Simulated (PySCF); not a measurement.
# C7H10NOP: excited states

Wanted: excited states for C7H10NOP (`CC[P@H](=O)c1cccnc1`).

Programs: PySCF 2.14.0, with routines of our own; each step states its level. All values are computed. Atoms count from 0.

### 1 The system as given

20 atoms, charge 0, multiplicity 1; geometry from: GFN2-xTB.

### 2 Excited states: TDA PBE0/def2-SVP

What the job is given:

```
{"job": {"kind": "states", "xc": "PBE0", "basis": "def2-SVP", "tda": true, "soc": true, "nstates": 5, "ntriplets": 4, "nquad": 4}, "charge": 0, "multiplicity": 1}
C     -2.267200     0.695381    -1.086446
C     -2.250260     0.071017     0.297735
P     -0.979320    -1.228004     0.534714
O     -0.999593    -1.830104     1.868947
C      0.615957    -0.500954     0.075750
C      1.467707    -0.090418     1.093345
C      2.679334     0.488018     0.755301
C      2.979746     0.632606    -0.592099
N      2.177341     0.234236    -1.565650
C      1.026837    -0.322710    -1.240360
H     -3.077698     1.417199    -1.163495
H     -1.329925     1.208676    -1.291494
H     -2.414726    -0.067899    -1.847463
H     -3.206291    -0.407882     0.531613
H     -2.065169     0.819727     1.075537
H     -1.221339    -2.120461    -0.512749
H      1.170905    -0.241934     2.122163
H      3.373158     0.818095     1.512770
H      3.909272     1.082791    -0.914595
H      0.406117    -0.646701    -2.066254
```

Level: TDA PBE0/def2-SVP excited states, vertical, gas phase, spin-orbit mean-field couplings.

Launch:

```console
OMP_NUM_THREADS=1 python excited_run.py task.json out
```

One launch serves the whole session: the jobs run in the order shown.

The program printed:

```text
coarse grid: 17576 points
cycle   1  E = -742.8191083459  dE =  1.806e+00  |g| = 9.278e-01  |ddm| = 4.982e+00
cycle   2  E = -742.1102588774  dE =  7.088e-01  |g| = 2.032e+00  |ddm| = 4.618e+00
cycle   3  E = -742.9907722636  dE = -8.805e-01  |g| = 2.125e-01  |ddm| = 3.746e+00
cycle   4  E = -742.9995754979  dE = -8.803e-03  |g| = 1.132e-01  |ddm| = 3.843e-01
cycle   5  E = -743.0025800021  dE = -3.005e-03  |g| = 3.035e-02  |ddm| = 1.267e-01
cycle   6  E = -743.0028085393  dE = -2.285e-04  |g| = 8.007e-03  |ddm| = 3.700e-02
cycle   7  E = -743.0028254968  dE = -1.696e-05  |g| = 2.225e-03  |ddm| = 1.235e-02
cycle   8  E = -743.0028267945  dE = -1.298e-06  |g| = 6.282e-04  |ddm| = 3.205e-03
final grid: 166304 points
cycle   9  E = -743.1009673892  dE = -3.119e-05  |g| = 1.062e-02  |ddm| = 4.752e-02
cycle  10  E = -743.1009353386  dE =  3.205e-05  |g| = 1.623e-02  |ddm| = 3.205e-02
cycle  11  E = -743.1009936263  dE = -5.829e-05  |g| = 2.754e-03  |ddm| = 2.231e-02
cycle  12  E = -743.1009952707  dE = -1.644e-06  |g| = 2.385e-04  |ddm| = 3.332e-03
cycle  13  E = -743.1009952795  dE = -8.851e-09  |g| = 1.587e-04  |ddm| = 4.633e-04
cycle  14  E = -743.1009952861  dE = -6.603e-09  |g| = 3.335e-05  |ddm| = 2.082e-04
cycle  15  E = -743.1009952864  dE = -2.494e-10  |g| = 1.460e-05  |ddm| = 5.542e-05
converged SCF energy = -743.1009952864

Singlet excitations
state   eV       nm        f     d(h-e)  d(exc)  Lambda  PR(NTO)  |dmu|/D   mu/D   main configurations
  1   4.6413   267.1   0.00362   0.889   2.963   0.465   1.007    1.841    3.769   H->L 0.88
  2   4.8299   256.7   0.00226   0.777   2.810   0.439   1.006    1.625    3.639   H->L+1 0.85
  3   5.4199   228.8   0.01170   3.024   4.083   0.386   1.021    9.125    8.554   H-1->L 0.87
  4   5.6317   220.2   0.01936   2.242   3.692   0.594   1.096    6.505    5.768   H-2->L 0.68, H-3->L 0.14
  5   5.7065   217.3   0.00394   1.323   3.360   0.546   1.857                     H-1->L+1 0.36, H-3->L 0.28, H-2->L+1 0.15

Triplet excitations (Tamm-Dancoff)
state   eV     d(h-e)  d(exc)  Lambda  PR(NTO)   main configurations
  1   4.0165   0.976   2.603   0.467   1.021   H->L 0.49, H->L+1 0.27
  2   4.2168   0.014   2.493   0.637   1.548   H-2->L 0.23, H-3->L+1 0.21, H-3->L 0.16
  3   4.5634   0.747   2.893   0.453   1.024   H->L+1 0.51, H->L 0.36
  4   4.7908   0.098   2.587   0.622   1.095   H-3->L+1 0.25, H-2->L 0.22, H-3->L 0.22
S1 - T1 = 0.6248 eV

Spin-orbit couplings |<S|Hso|T>| (cm-1)
             T1       T2       T3       T4
S0       23.988    2.846    4.978    0.567
S1        0.755    2.624    0.536    1.005
S2        0.748    3.450    0.713    3.348
S3        8.442    4.984   11.359    4.207
S4        5.956    2.201    6.668    2.776
S5        1.538    1.759    8.741    0.825
T1 sublevels (cm-1): 0.000 0.003 0.038   radiative rates (1/s): 6.26 0.446 131
```

Wall time 40 s (1 thread of Arm Neoverse V1, shared host); peak memory 0.83 GiB.

Key values:

```
  quantity    value
S1 less T1  0.62 eV
```

### 3 Excited states: TDA BHandHLYP/def2-SVP

The job, as its differences from that of step 2:

```diff
@@ -1,2 +1,2 @@
-{"job": {"kind": "states", "xc": "PBE0", "basis": "def2-SVP", "tda": true, "soc": true, "nstates": 5, "ntriplets": 4, "nquad": 4}, "charge": 0, "multiplicity": 1}
+{"job": {"kind": "states", "xc": "BHandHLYP", "basis": "def2-SVP", "tda": true, "soc": true, "nstates": 10, "ntriplets": 4, "nquad": 4}, "charge": 0, "multiplicity": 1}
 C     -2.267200     0.695381    -1.086446
```

Level: TDA BHandHLYP/def2-SVP excited states, vertical, gas phase, spin-orbit mean-field couplings.

The program printed:

```text
coarse grid: 17576 points
cycle   1  E = -743.1921851473  dE =  2.146e+00  |g| = 8.978e-01  |ddm| = 4.892e+00
cycle   2  E = -742.9918537548  dE =  2.003e-01  |g| = 1.366e+00  |ddm| = 3.201e+00
cycle   3  E = -743.3682731567  dE = -3.764e-01  |g| = 1.091e-01  |ddm| = 2.210e+00
cycle   4  E = -743.3702120982  dE = -1.939e-03  |g| = 6.632e-02  |ddm| = 1.896e-01
cycle   5  E = -743.3713104442  dE = -1.098e-03  |g| = 1.094e-02  |ddm| = 7.223e-02
cycle   6  E = -743.3713389685  dE = -2.852e-05  |g| = 4.108e-03  |ddm| = 1.507e-02
cycle   7  E = -743.3713437686  dE = -4.800e-06  |g| = 6.564e-04  |ddm| = 5.331e-03
final grid: 166304 points
cycle   8  E = -743.4481218307  dE = -2.121e-05  |g| = 2.827e-03  |ddm| = 2.572e-02
cycle   9  E = -743.4481222539  dE = -4.231e-07  |g| = 2.680e-03  |ddm| = 5.976e-03
cycle  10  E = -743.4481239497  dE = -1.696e-06  |g| = 4.138e-04  |ddm| = 3.062e-03
cycle  11  E = -743.4481239801  dE = -3.044e-08  |g| = 1.634e-04  |ddm| = 6.347e-04
cycle  12  E = -743.4481239854  dE = -5.298e-09  |g| = 4.194e-05  |ddm| = 2.377e-04
cycle  13  E = -743.4481239859  dE = -4.300e-10  |g| = 1.162e-05  |ddm| = 6.141e-05
converged SCF energy = -743.4481239859

Singlet excitations
state   eV       nm        f     d(h-e)  d(exc)  Lambda  PR(NTO)  |dmu|/D   mu/D   main configurations
  1   5.3152   233.3   0.00752   0.939   2.629   0.493   1.017    2.149    4.242   H-1->L 0.43, H-1->L+1 0.17, H-3->L 0.09
  2   5.5791   222.2   0.00002   0.870   2.754   0.481   1.018    2.054    4.215   H-1->L+1 0.42, H-1->L 0.21, H-3->L+1 0.10
  3   5.9535   208.3   0.03480   0.048   2.619   0.669   1.853    0.151    2.809   H->L 0.30, H->L+1 0.25, H-3->L 0.10
  4   6.5507   189.3   0.09796   0.391   2.887   0.674   1.648    1.165    2.349   H->L 0.41, H->L+1 0.24, H-3->L 0.18
  5   6.6830   185.5   0.00513   2.365   3.725   0.532   1.050                     H-1->L 0.30, H-2->L 0.29, H-3->L 0.19
  6   6.9345   178.8   0.01642   2.224   3.628   0.597   1.236                     H-2->L 0.40, H-4->L 0.31, H-3->L 0.13
  7   7.1785   172.7   0.00594   2.771   3.945   0.513   1.025                     H-1->L+1 0.34, H-3->L+1 0.22, H-2->L+1 0.22
  8   7.4010   167.5   0.00245   3.146   4.095   0.571   1.066                     H-2->L+1 0.47, H-3->L+1 0.18, H-4->L+1 0.15
  9   8.0055   154.9   1.00087   0.299   2.764   0.635   2.302                     H-4->L 0.26, H->L+1 0.17, H-3->L+1 0.14
 10   8.1992   151.2   0.49124   0.330   2.822   0.569   2.856                     H-4->L+1 0.30, H-3->L+1 0.10

Triplet excitations (Tamm-Dancoff)
state   eV     d(h-e)  d(exc)  Lambda  PR(NTO)   main configurations
  1   4.1351   0.009   2.383   0.667   1.779   H->L 0.36, H->L+1 0.22, H-4->L 0.11
  2   4.4842   0.926   2.430   0.499   1.019   H-1->L 0.25, H-1->L+1 0.24, H-3->L+1 0.10
  3   4.9147   0.183   2.542   0.669   1.122   H->L 0.46, H->L+1 0.23
  4   5.1225   0.088   2.557   0.656   1.776   H->L+1 0.29, H-4->L 0.25, H-3->L 0.23
S1 - T1 = 1.1801 eV

Spin-orbit couplings |<S|Hso|T>| (cm-1)
             T1       T2       T3       T4
S0        0.974   27.423    0.388    1.664
S1        5.556    0.364    2.709    7.669
S2        1.408    0.520    2.718    0.535
S3        0.498    0.589    0.337    0.161
S4        0.781    4.788    0.583    0.623
S5        3.204    4.415    2.596    2.511
S6        2.343    6.033    1.451    2.289
S7        1.794    5.981    2.089    2.743
S8        1.089    5.348    1.012    1.955
S9        0.470    1.888    0.714    0.975
S10       0.116    8.856    1.090    0.179
T1 sublevels (cm-1): 0.000 0.000 0.010   radiative rates (1/s): 0.148 0.0279 0.625
```

Run time: 46 s. Hardware: 1 thread of Arm Neoverse V1, shared host; peak memory 0.89 GiB.

From this job:

```
  quantity    value
S1 less T1  1.18 eV
```

### 4 Excited states: TDA PBE0/6-31G

The job, as its differences from that of step 3:

```diff
@@ -1,2 +1,2 @@
-{"job": {"kind": "states", "xc": "BHandHLYP", "basis": "def2-SVP", "tda": true, "soc": true, "nstates": 10, "ntriplets": 4, "nquad": 4}, "charge": 0, "multiplicity": 1}
+{"job": {"kind": "states", "xc": "PBE0", "basis": "6-31G", "tda": true, "soc": true, "nstates": 20, "ntriplets": 4, "nquad": 4, "scf": {"level_shift": 0.9, "max_cycle": 92}}, "charge": 0, "multiplicity": 1}
 C     -2.267200     0.695381    -1.086446
```

Method: TDA PBE0/6-31G excited states, vertical, gas phase, spin-orbit mean-field couplings.

The program printed:

```text
final grid: 166304 points
cycle   1  E = -742.8633593936  dE =  2.320e+00  |g| = 1.174e+00  |ddm| = 4.371e+00
cycle   2  E = -743.2020358668  dE = -3.387e-01  |g| = 4.867e-01  |ddm| = 1.797e+00
cycle   3  E = -743.2500854830  dE = -4.805e-02  |g| = 1.960e-01  |ddm| = 5.225e-01
cycle   4  E = -743.2597052402  dE = -9.620e-03  |g| = 8.740e-02  |ddm| = 2.642e-01
cycle   5  E = -743.2621282836  dE = -2.423e-03  |g| = 3.955e-02  |ddm| = 1.378e-01
cycle   6  E = -743.2628217848  dE = -6.935e-04  |g| = 2.136e-02  |ddm| = 8.596e-02
cycle   7  E = -743.2630736121  dE = -2.518e-04  |g| = 1.311e-02  |ddm| = 5.119e-02
cycle   8  E = -743.2631796946  dE = -1.061e-04  |g| = 8.657e-03  |ddm| = 3.209e-02
cycle   9  E = -743.2632280885  dE = -4.839e-05  |g| = 6.149e-03  |ddm| = 2.025e-02
cycle  10  E = -743.2632523218  dE = -2.423e-05  |g| = 4.537e-03  |ddm| = 1.312e-02
cycle  11  E = -743.2632650378  dE = -1.272e-05  |g| = 3.428e-03  |ddm| = 8.643e-03
cycle  12  E = -743.2632717102  dE = -6.672e-06  |g| = 2.748e-03  |ddm| = 5.824e-03
cycle  13  E = -743.2632755865  dE = -3.876e-06  |g| = 2.126e-03  |ddm| = 4.012e-03
cycle  14  E = -743.2632777847  dE = -2.198e-06  |g| = 1.640e-03  |ddm| = 2.854e-03
cycle  15  E = -743.2632790358  dE = -1.251e-06  |g| = 1.301e-03  |ddm| = 2.046e-03
cycle  16  E = -743.2632797824  dE = -7.466e-07  |g| = 1.017e-03  |ddm| = 1.498e-03
cycle  17  E = -743.2632802128  dE = -4.304e-07  |g| = 8.069e-04  |ddm| = 1.101e-03
cycle  18  E = -743.2632804747  dE = -2.619e-07  |g| = 6.349e-04  |ddm| = 8.320e-04
cycle  19  E = -743.2632806362  dE = -1.615e-07  |g| = 4.934e-04  |ddm| = 6.381e-04
cycle  20  E = -743.2632807332  dE = -9.696e-08  |g| = 3.855e-04  |ddm| = 4.880e-04
cycle  21  E = -743.2632807920  dE = -5.884e-08  |g| = 3.020e-04  |ddm| = 3.766e-04
cycle  22  E = -743.2632808283  dE = -3.623e-08  |g| = 2.359e-04  |ddm| = 2.938e-04
cycle  23  E = -743.2632808506  dE = -2.238e-08  |g| = 1.843e-04  |ddm| = 2.306e-04
cycle  24  E = -743.2632808644  dE = -1.380e-08  |g| = 1.439e-04  |ddm| = 1.810e-04
cycle  25  E = -743.2632808730  dE = -8.524e-09  |g| = 1.129e-04  |ddm| = 1.421e-04
cycle  26  E = -743.2632808783  dE = -5.334e-09  |g| = 8.778e-05  |ddm| = 1.128e-04
cycle  27  E = -743.2632808816  dE = -3.306e-09  |g| = 6.828e-05  |ddm| = 8.903e-05
cycle  28  E = -743.2632808836  dE = -2.032e-09  |g| = 5.355e-05  |ddm| = 7.016e-05
cycle  29  E = -743.2632808849  dE = -1.279e-09  |g| = 4.171e-05  |ddm| = 5.574e-05
cycle  30  E = -743.2632808857  dE = -7.985e-10  |g| = 3.256e-05  |ddm| = 4.425e-05
cycle  31  E = -743.2632808862  dE = -4.900e-10  |g| = 2.546e-05  |ddm| = 3.516e-05
level shift removed, Fock matrix diagonalised once more
converged SCF energy = -743.2632808862

Singlet excitations
state   eV       nm        f     d(h-e)  d(exc)  Lambda  PR(NTO)  |dmu|/D   mu/D   main configurations
  1   4.6108   268.9   0.00425   0.862   2.998   0.439   1.006    1.859    4.291   H->L 0.85
  2   4.7955   258.5   0.00415   0.734   2.855   0.408   1.006    1.627    4.093   H->L+1 0.83
  3   5.3874   230.1   0.01040   3.229   4.200   0.323   1.013    9.758    8.984   H-1->L 0.89
  4   5.5971   221.5   0.00747   2.512   3.832   0.458   1.022    7.304    6.344   H-2->L 0.86
  5   5.6622   219.0   0.00168   3.454   4.326   0.281   1.018                     H-1->L+1 0.87
  6   5.7941   214.0   0.00482   1.652   3.479   0.510   1.500                     H-2->L+1 0.64, H-3->L 0.14
  7   5.9774   207.4   0.01301   1.299   3.318   0.663   1.728                     H-3->L 0.25, H-3->L+1 0.24, H-2->L+1 0.21
  8   6.8786   180.2   0.11622   0.138   2.850   0.740   1.691                     H-3->L+1 0.33, H-3->L 0.32, H-4->L 0.24
  9   7.5393   164.5   0.05077   0.799   3.042   0.475   1.039                     H-1->L+2 0.47, H->L+2 0.42
 10   7.6488   162.1   0.01699   0.773   3.112   0.475   1.038                     H-1->L+2 0.41, H->L+2 0.33, H-2->L+2 0.17
 11   7.9166   156.6   0.32606   1.343   3.480   0.512   1.849                     H-5->L 0.45, H-4->L+1 0.14, H-3->L+1 0.11
 12   7.9609   155.7   0.28123   0.608   3.230   0.493   1.649                     H-6->L 0.36, H-7->L 0.11, H-8->L 0.11
 13   8.1425   152.3   0.29282   0.564   3.353   0.590   2.309                     H-4->L+1 0.27, H-4->L 0.14, H-3->L 0.09
 14   8.1592   152.0   0.05133   1.468   3.529   0.362   1.322                     H-5->L+1 0.41, H-6->L+1 0.23, H-8->L+1 0.12
 15   8.2360   150.5   0.20700   1.302   3.585   0.427   2.066                     H-5->L 0.29, H-6->L 0.21
 16   8.3562   148.4   0.03363   0.921   3.771   0.443   3.248                     H-2->L+2 0.26, H->L+3 0.23, H->L+2 0.12
 17   8.4306   147.1   0.00089   0.518   3.686   0.436   2.418                     H-2->L+2 0.26, H-1->L+5 0.18, H-1->L+4 0.13
 18   8.4709   146.4   0.02731   2.317   3.943   0.339   1.770                     H-5->L+1 0.43, H-6->L+1 0.22, H-1->L+4 0.10
 19   8.5329   145.3   0.03841   0.887   3.459   0.438   2.035                     H->L+3 0.23, H-1->L+3 0.18, H-1->L+4 0.18
 20   8.5706   144.7   0.02900   2.670   4.259   0.361   1.304                     H-7->L 0.56, H-6->L 0.18, H-8->L 0.09

Triplet excitations (Tamm-Dancoff)
state   eV     d(h-e)  d(exc)  Lambda  PR(NTO)   main configurations
  1   3.9230   0.979   2.589   0.427   1.010   H->L 0.45, H->L+1 0.29, H-2->L 0.09
  2   4.3334   0.023   2.452   0.704   1.624   H-3->L+1 0.32, H-3->L 0.31, H-4->L 0.13
  3   4.5352   0.760   2.927   0.425   1.023   H->L+1 0.48, H->L 0.38
  4   4.9880   0.026   2.606   0.686   1.152   H-3->L 0.41, H-3->L+1 0.32, H-4->L+1 0.11
S1 - T1 = 0.6878 eV

Spin-orbit couplings |<S|Hso|T>| (cm-1)
             T1       T2       T3       T4
S0       24.294    1.803    4.952    1.051
S1        0.741    2.419    0.625    1.818
S2        0.867    3.725    0.801    3.743
S3        8.497    5.778   11.900    6.005
S4        5.852    3.071    7.461    4.189
S5        5.265    2.965   10.750    2.305
S6        3.218    2.035    6.456    2.352
S7        4.514    1.605    6.602    2.255
S8        4.438    1.089    3.055    0.791
S9        1.266    0.430    2.349    0.575
S10       2.021    1.072    2.548    1.116
S11       4.576    3.956    7.769    5.169
S12       6.849    0.555    5.748    0.801
S13      10.790    0.687    3.736    3.545
S14       5.742    1.912    5.787    0.826
S15       8.766    3.016   15.007    4.483
S16       2.982    1.584    5.932    1.486
S17       4.756    0.852    5.340    2.146
S18      10.873    2.516   11.562    2.299
S19       2.846    0.706    3.701    1.093
S20       1.316    1.506    6.078    1.371
T1 sublevels (cm-1): 0.000 0.005 0.035   radiative rates (1/s): 0.642 4.53 181
```

Wall time 44 s (1 thread of Arm Neoverse V1, shared host); peak memory 0.69 GiB.

Despite a large level shift, the SCF converged in 31 cycles.

In short:

```
  quantity    value
S1 less T1  0.69 eV
```

### 5 Excited states: TDA PBE0/6-31++G** in benzene

The job, as its differences from that of step 4:

```diff
@@ -1,2 +1,2 @@
-{"job": {"kind": "states", "xc": "PBE0", "basis": "6-31G", "tda": true, "soc": true, "nstates": 20, "ntriplets": 4, "nquad": 4, "scf": {"level_shift": 0.9, "max_cycle": 92}}, "charge": 0, "multiplicity": 1}
+{"job": {"kind": "states", "xc": "PBE0", "basis": "6-31++G**", "tda": true, "soc": true, "nstates": 5, "ntriplets": 4, "nquad": 4, "solvent": "benzene", "scf": {"aux": "def2-qzvpp-jkfit"}}, "charge": 0, "multiplicity": 1}
 C     -2.267200     0.695381    -1.086446
```

With the program's defaults for keys left out, this is: TDA PBE0/6-31++G** excited states, vertical, IEF-PCM benzene (non-equilibrium response), spin-orbit mean-field couplings.

The program printed:

```text
final grid: 166304 points
cycle   1  E = -743.3511660527  dE =  1.857e+00  |g| = 8.870e-01  |ddm| = 1.342e+01
cycle   2  E = -742.8550774428  dE =  4.961e-01  |g| = 1.766e+00  |ddm| = 1.510e+01
cycle   3  E = -743.5102940406  dE = -6.552e-01  |g| = 1.857e-01  |ddm| = 1.364e+01
cycle   4  E = -743.5174493443  dE = -7.155e-03  |g| = 8.065e-02  |ddm| = 1.264e+00
cycle   5  E = -743.5190123418  dE = -1.563e-03  |g| = 1.879e-02  |ddm| = 3.657e-01
cycle   6  E = -743.5190968581  dE = -8.452e-05  |g| = 5.829e-03  |ddm| = 8.355e-02
cycle   7  E = -743.5191057664  dE = -8.908e-06  |g| = 1.400e-03  |ddm| = 2.245e-02
cycle   8  E = -743.5191062544  dE = -4.880e-07  |g| = 4.749e-04  |ddm| = 8.891e-03
cycle   9  E = -743.5191063045  dE = -5.005e-08  |g| = 1.097e-04  |ddm| = 3.980e-03
cycle  10  E = -743.5191063072  dE = -2.702e-09  |g| = 3.817e-05  |ddm| = 6.239e-04
cycle  11  E = -743.5191063074  dE = -2.660e-10  |g| = 1.658e-05  |ddm| = 1.451e-04
converged SCF energy = -743.5191063074

Singlet excitations
state   eV       nm        f     d(h-e)  d(exc)  Lambda  PR(NTO)  |dmu|/D   mu/D   main configurations
  1   4.8136   257.6   0.00571   0.964   2.991   0.478   1.006    2.461    4.826   H->L 0.94
  2   5.0008   247.9   0.00213   0.824   2.852   0.462   1.005    2.113    4.651   H->L+1 0.93
  3   5.6074   221.1   0.07683   0.576   3.101   0.629   1.612    2.178    3.320   H-1->L 0.57, H-4->L+1 0.13, H-1->L+1 0.12
  4   5.7491   215.7   0.00280   2.447   3.931   0.592   1.224    8.693    8.116   H-2->L 0.67, H-1->L 0.16
  5   5.9535   208.3   0.02763   2.352   3.809   0.511   1.181                     H-3->L 0.74, H-1->L+1 0.10, H-1->L 0.09

Triplet excitations (Tamm-Dancoff)
state   eV     d(h-e)  d(exc)  Lambda  PR(NTO)   main configurations
  1   4.1979   0.336   2.586   0.575   1.972   H->L 0.25, H-1->L 0.19, H-2->L+1 0.15
  2   4.2268   0.669   2.618   0.521   1.692   H->L 0.37, H->L+1 0.16, H-2->L 0.13
  3   4.7025   0.126   2.626   0.604   1.084   H-1->L 0.35, H-2->L 0.19, H-1->L+1 0.18
  4   4.7655   0.813   2.923   0.467   1.041   H->L+1 0.65, H->L 0.27
S1 - T1 = 0.6157 eV

Spin-orbit couplings |<S|Hso|T>| (cm-1)
             T1       T2       T3       T4
S0       13.140   18.627    0.926    4.473
S1        2.532    1.659    0.810    0.720
S2        1.990    1.971    2.841    0.554
S3        3.715    2.132    1.522    6.200
S4        6.756    3.795    3.877    7.818
S5        5.048    3.918    2.171    8.255
T1 sublevels (cm-1): 0.000 0.002 0.091   radiative rates (1/s): 7.53 1.61 40.6
```

Wall time 78 s (1 thread of Arm Neoverse V1, shared host); peak memory 1.1 GiB.

Key values:

```
  quantity    value
S1 less T1  0.62 eV
```

(Continued in part 2 of 2.)
